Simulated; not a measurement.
**WNCl (singlet): from Hartree-Fock to the top rungs, def2-SVP**

An exercise on one series of results from a longer session: the logs are not shown, and one member is left open.

Program: an electronic-structure code, Gaussian basis. Level of theory: def2-SVP, core rule «outside noble gas», up to 10 orbitals frozen. These are calculated values, not measurements.

Plan: UHF; CCSD(T) on RHF; CCSD(T) on UHF; CISD; CCSDT(Q) on RHF; CASSCF and NEVPT2, 8 electrons in 8 orbitals.

9 further runs of the same task are left out: 2 that didn't finish, 7 set aside as unsound or not needed. Runs told in other sessions of the task aren't counted.

## What is computed

The geometry is a PBE0/def2-TZVP stationary point (not a proven minimum). No spin-orbit coupling is included. Elements past krypton take def2 core potentials.

3 atoms, charge 0, spin multiplicity 1.

Atoms are counted from 1 here; the program's logs count them from 0.

Bond lengths: W1–N2 1.647 Å, W1–Cl3 2.208 Å. Angles: N2–W1–Cl3 103.6°.

Set-up of the first run:

The input, in.yaml:

```yaml
crystal:
  periodic: [false, false, false]
  atoms:
    - {symbol: W, position_ang: [0.000000, 0.140900, 0.294733]}
    - {symbol: N, position_ang: [0.000000, -1.385836, 0.913166]}
    - {symbol: Cl, position_ang: [0.000000, -0.183117, -1.889096]}
basis:
  gaussian: {orbitals: def2-SVP}
magnetization: {spin_polarized: true, initial_magnetization: 0}
hamiltonian: {xc: hf}
output: {orbitals: {seedname: orbitals}}
```

On the command line:

```sh
dft run in.yaml --threads 1 --pin off --events-out ev --progress --plain --max-ram 2393MiB
```

Steps of the session up to this table: UHF; CCSD(T) on RHF; CCSD(T) on UHF; CISD; CCSDT(Q) on RHF; CASSCF and NEVPT2, 8 electrons in 8 orbitals.

One table of the session follows, with a row left open; its other results are not shown here.

It belongs to the step «Misses and costs». 

| method | from RCCSDT(Q) (meV) |
| --- | --- |
| RHF | ? |
| UHF | +13576.2 |
| RMP2 | +166.8 |
| UMP2 | +529.8 |
| RCCSD | +875.5 |
| UCCSD | +539.1 |
| RCCSD(T) | +121.6 |
| UCCSD(T) | -133.0 |
| RCCSDT | +118.2 |
| RCCSDT(Q) | 0 |

Estimate the missing values for RHF.

As computed: from RCCSDT(Q) (meV): +14331.7. In the column «from RCCSDT(Q) (meV)» it is the highest.

Not comparable, so not listed: CISD (they don't share determinant, frozen orbitals or solution with the rows shown, or repeat one).

Left out of the table: CASSCF frontier, NEVPT2 frontier (the active space lost an orbital or holds another state than full CI finds).

To keep in mind: The determinant of HF (⟨S²⟩ 1.20) is far from a pure spin state, so its energy mixes those of several spin states; that is harmless only where they are near-degenerate. The determinant of CCSD(T) (⟨S²⟩ 1.20) is far from a pure spin state, so its energy mixes those of several spin states; high orders of coupled cluster remove much of that, low ones don't. The program flags UCCSD(T) as in doubt, so read those rows with care; the flags are large orbital response, other amplitudes. Warnings: restricted reference is unstable; spin contamination; large T1 diagnostic. Restricted and unrestricted rows rest on different reference determinants; a gap between their highest levels can come from leftover correlation error, from unlike frozen cores or from another state. Warnings in the runs' records: large orbital response, passed over end.

Run times: 6 timed runs behind this (inputs of 3 atoms) took 6.5 s to 1.8 min of wall time each (median 19 s), on one thread of Arm Neoverse V2. Of these: CCSD(T)/def2-SVP (2 runs), 10 s to 1.8 min each; CCSDT(Q)/def2-SVP, 94 s. This isn't a like-for-like benchmark. The hosts were shared, and the program was a development build.
